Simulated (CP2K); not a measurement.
**CH6B2ClN (SMILES CNBBCl): MNDO**

What is the energy difference between two shapes of CH6B2ClN at MNDO? Input form: an ASE script.

Program for the calculation: CP2K 2026.2.

4 further runs of the same task are left out: 4 set aside as unsound or not needed.

## (1) The structure to begin with

CH6B2ClN has 11 atoms, charge 0, and is taken as a singlet. SMILES: `CNBBCl`. Geometry: relaxed at GFN2-xTB. This is one conformer, not always the lowest.

Bond lengths: C1–N2 1.446 Å, N2–B3 1.380 Å, B3–B4 1.670 Å, B4–Cl5 1.711 Å, C1–H6 1.094 Å, C1–H7 1.088 Å, C1–H8 1.094 Å, N2–H9 1.011 Å, B3–H10 1.181 Å, B4–H11 1.183 Å. Some angles: C1–N2–B3 127.5°, N2–B3–B4 124.3°, B3–B4–Cl5 122.4°, C1–N2–H9 111.3°, B3–N2–H9 121.2°, N2–C1–H6 110.9°, N2–C1–H7 109.4°, N2–C1–H8 110.9°, N2–B3–H10 115.2°, B4–B3–H10 120.5°.

## (2) Energy and forces at MNDO

molecule.xyz reads:

```xyz
11

C     -0.970250    -0.163790     1.135490
N      0.404250     0.213750     0.894340
B      1.069410     0.239220    -0.315040
B      0.386670    -0.200370    -1.774840
Cl    -0.415970     0.921820    -2.786030
H     -1.533450     0.669230     1.565850
H     -1.435740    -0.451560     0.194960
H     -1.026240    -1.008050     1.828700
H      0.867910     0.481120     1.752060
H      2.196700     0.587460    -0.261940
H      0.456710    -1.288830    -2.233540
```

cp2k_ase.py reads:

```python
import numpy as np
from ase.io import read
from ase.calculators.cp2k import CP2K

atoms = read("molecule.xyz")
atoms.set_cell([19.7, 18.2, 20.6])
atoms.center()
cp2k_input = """
&FORCE_EVAL
  METHOD QUICKSTEP
  &DFT
    &QS
      METHOD MNDO
      EPS_DEFAULT 1.0E-10
      &SE
        &COULOMB
          CUTOFF [angstrom] 50
          RC_RANGE [angstrom] 0
        &END COULOMB
        &EXCHANGE
          CUTOFF [angstrom] 50
          RC_RANGE [angstrom] 0
        &END EXCHANGE
      &END SE
    &END QS
    &POISSON
      PERIODIC NONE
      POISSON_SOLVER ANALYTIC
    &END POISSON
    &SCF
      SCF_GUESS ATOMIC
      EPS_SCF 1.0E-07
      MAX_SCF 80
      ADDED_MOS 2
      &DIAGONALIZATION
        ALGORITHM STANDARD
      &END DIAGONALIZATION
      &MIXING
        METHOD DIRECT_P_MIXING
        ALPHA 0.4
      &END MIXING
    &END SCF
    &PRINT
      &MOMENTS
        PERIODIC F
        REFERENCE COM
        MAX_MOMENT 1
      &END MOMENTS
      &MO ON
        ENERGIES T
        OCCUPATION_NUMBERS T
        NDIGITS 6
        &EACH
          QS_SCF 0
        &END EACH
        ADD_LAST NUMERIC
      &END MO
      &HIRSHFELD OFF
      &END HIRSHFELD
    &END PRINT
  &END DFT
  &SUBSYS
  &END SUBSYS
&END FORCE_EVAL
"""
calc = CP2K(command="cp2k.psmp -s", label="gas", inp=cp2k_input, basis_set=None, basis_set_file=None, potential_file=None, pseudo_potential=None, xc=None, cutoff=None, max_scf=None, charge=None, uks=False,
            force_eval_method=None, print_level="LOW", poisson_solver=None, stress_tensor=False)
atoms.calc = calc
print("E / eV:", round(atoms.get_potential_energy(), 6))
forces = atoms.get_forces()
print(np.array2string(forces, precision=5, suppress_small=True))
print("largest force / (eV/A): %.4f" % np.linalg.norm(forces, axis=1).max())
```

On the command line:

```sh
$ OMP_NUM_THREADS=1 python cp2k_ase.py
```

Output:

```text
E / eV: -917.237263
[[ 0.20641  0.06001 -0.05149]
 [ 0.47762  0.2185   0.5242 ]
 [ 0.09363 -0.0342  -0.48767]
 [ 1.40387 -1.45783  1.41829]
 [-0.89243  1.35681 -1.12987]
 [-0.48261  0.67418  0.37   ]
 [-0.72614 -0.34958 -0.75834]
 [-0.06797 -0.69311  0.58032]
 [ 0.12175 -0.04885 -0.46103]
 [-0.19594 -0.11704 -0.31651]
 [ 0.06182  0.39111  0.3121 ]]
largest force / (eV/A): 2.4714
```

gas.out:

```text
CP2K| version string:                                       CP2K version 2026.2
 CP2K| Input file name                                                   gas.inp

[... 16 lines left out ...]
 *** WARNING in qs_kind_types.F:2264 :: Information provided in the input ***
[... 5 lines left out ...]
 *** WARNING in qs_kind_types.F:2264 :: Information provided in the input ***
[... 5 lines left out ...]
 *** WARNING in qs_kind_types.F:2264 :: Information provided in the input ***
[... 74 lines left out ...]
  *** SCF run converged in    16 steps ***
[... 9 lines left out ...]
  Heat of formation [kcal/mol]:                               -48.20388527797019
[... 14 lines left out ...]
 SE_DIPOLE| Moment [a.u.]           0.23336667       0.16721484      -0.96276774
[... 1 line left out ...]
 SE_DIPOLE| Derivative [a.u.]       0.00000000       0.00000000       0.00000000
[... 27 lines left out ...]
 -------------------------------------------------------------------------------
```

Run time: 1.3 s. Hardware: 1 thread of Intel Xeon 6975P-C (Granite Rapids), shared host; peak memory 0.18 GiB.

## (3) The distorted shape, same level

molecule.xyz reads:

```xyz
11

C     -0.955767    -0.158776     1.140063
N      0.436830     0.226326     0.886097
B      1.082645     0.220953    -0.300979
B      0.407450    -0.198930    -1.750250
Cl    -0.396377     0.914142    -2.737672
H     -1.539799     0.686857     1.552816
H     -1.446801    -0.474438     0.216912
H     -1.017649    -0.991710     1.840777
H      0.880107     0.459956     1.745983
H      2.182697     0.579141    -0.270413
H      0.465010    -1.251963    -2.252030
```

calc.py reads:

```python
import numpy as np
from ase.io import read
from ase.calculators.cp2k import CP2K

atoms = read("molecule.xyz")
atoms.set_cell([19.7, 18.2, 20.6])
atoms.center()
cp2k_input = """
&FORCE_EVAL
    METHOD QS
    &DFT
        CHARGE 0
        MULTIPLICITY 1
        &QS
            METHOD MNDO
            EPS_DEFAULT 1.0E-10
            &SE
                &COULOMB
                    CUTOFF [angstrom] 50
                    RC_RANGE [angstrom] 0
                &END COULOMB
                &EXCHANGE
                    CUTOFF [angstrom] 50
                    RC_RANGE [angstrom] 0
                &END EXCHANGE
            &END SE
        &END QS
        &POISSON
            PERIODIC NONE
            POISSON_SOLVER ANALYTIC
        &END POISSON
        &SCF
            SCF_GUESS ATOMIC
            EPS_SCF 1.0E-07
            MAX_SCF 80
            ADDED_MOS 2
            &DIAGONALIZATION
                ALGORITHM STANDARD
            &END DIAGONALIZATION
            &MIXING
                METHOD DIRECT_P_MIXING
                ALPHA 0.4
            &END MIXING
        &END SCF
        &PRINT
            &MOMENTS
                PERIODIC F
                REFERENCE COM
                MAX_MOMENT 1
            &END MOMENTS
            &MO ON
                ENERGIES T
                OCCUPATION_NUMBERS T
                NDIGITS 6
                &EACH
                    QS_SCF 0
                &END EACH
                ADD_LAST NUMERIC
            &END MO
            &HIRSHFELD OFF
            &END HIRSHFELD
        &END PRINT
    &END DFT
    &SUBSYS
    &END SUBSYS
&END FORCE_EVAL
"""
calculator = CP2K(command="cp2k.psmp -s", label="job", inp=cp2k_input, basis_set=None, basis_set_file=None, potential_file=None, pseudo_potential=None, xc=None, cutoff=None, max_scf=None, charge=None, uks=False,
            force_eval_method=None, print_level="LOW", poisson_solver=None, stress_tensor=False)
atoms.calc = calculator
print("E / eV:", round(atoms.get_potential_energy(), 6))
forces = atoms.get_forces()
print(np.array2string(forces, precision=5, suppress_small=True))
print("largest force / (eV/A): %.4f" % np.linalg.norm(forces, axis=1).max())
```

On the command line:

```sh
$ OMP_NUM_THREADS=1 python calc.py
```

Output:

```text
E / eV: -917.168395
[[ 0.34977  0.57596 -0.23024]
 [-1.7881  -0.401    1.58957]
 [ 0.36674  0.01982 -1.55464]
 [ 1.47903 -1.68448  1.48888]
 [-1.30409  2.0089  -1.5626 ]
 [-0.03671  0.30692  0.175  ]
 [-0.44866 -0.24167 -0.69178]
 [ 0.06243 -0.69391  0.70927]
 [ 0.55415  0.2166   0.09536]
 [ 0.56444  0.03093 -0.31081]
 [ 0.201   -0.13808  0.292  ]]
largest force / (eV/A): 2.8597
```

job.out:

```text
CP2K| version string:                                       CP2K version 2026.2
 CP2K| Input file name                                                   job.inp

[... 16 lines left out ...]
 *** WARNING in qs_kind_types.F:2264 :: Information provided in the input ***
[... 5 lines left out ...]
 *** WARNING in qs_kind_types.F:2264 :: Information provided in the input ***
[... 5 lines left out ...]
 *** WARNING in qs_kind_types.F:2264 :: Information provided in the input ***
[... 77 lines left out ...]
  *** SCF run converged in    19 steps ***
[... 9 lines left out ...]
  Heat of formation [kcal/mol]:                               -46.61574922065751
[... 14 lines left out ...]
 SE_DIPOLE| Moment [a.u.]           0.27223033       0.16900001      -1.01887582
[... 1 line left out ...]
 SE_DIPOLE| Derivative [a.u.]       0.00000000       0.00000000       0.00000000
[... 27 lines left out ...]
 -------------------------------------------------------------------------------
```

It took 1.3 s on 1 thread of Intel Xeon 6975P-C (Granite Rapids), shared host; peak memory 0.19 GiB.

## (4) What came out

Level: MNDO.

| quantity | value |
| --- | --- |
| first shape: total energy | -33.70785 Eh |
| first shape: dipole moment | 2.55 D |
| first shape: HOMO energy | -11.02 eV |
| first shape: LUMO energy | 0.68 eV |
| first shape: HOMO–LUMO gap | 11.70 eV |
| first shape: heat of formation | -48.2 kcal/mol |
| distorted shape: total energy | -33.70532 Eh |
| distorted shape: dipole moment | 2.71 D |
| distorted shape: HOMO energy | -11.00 eV |
| distorted shape: LUMO energy | 0.80 eV |
| distorted shape: HOMO–LUMO gap | 11.81 eV |
| distorted shape: heat of formation | -46.6 kcal/mol |
| energy change with the atoms displaced | 0.069 eV |

What this shows: With the atoms displaced the energy rises by 0.07 eV (6.6 kJ/mol). The first shape isn't relaxed at this level, so the change isn't measured from a minimum.
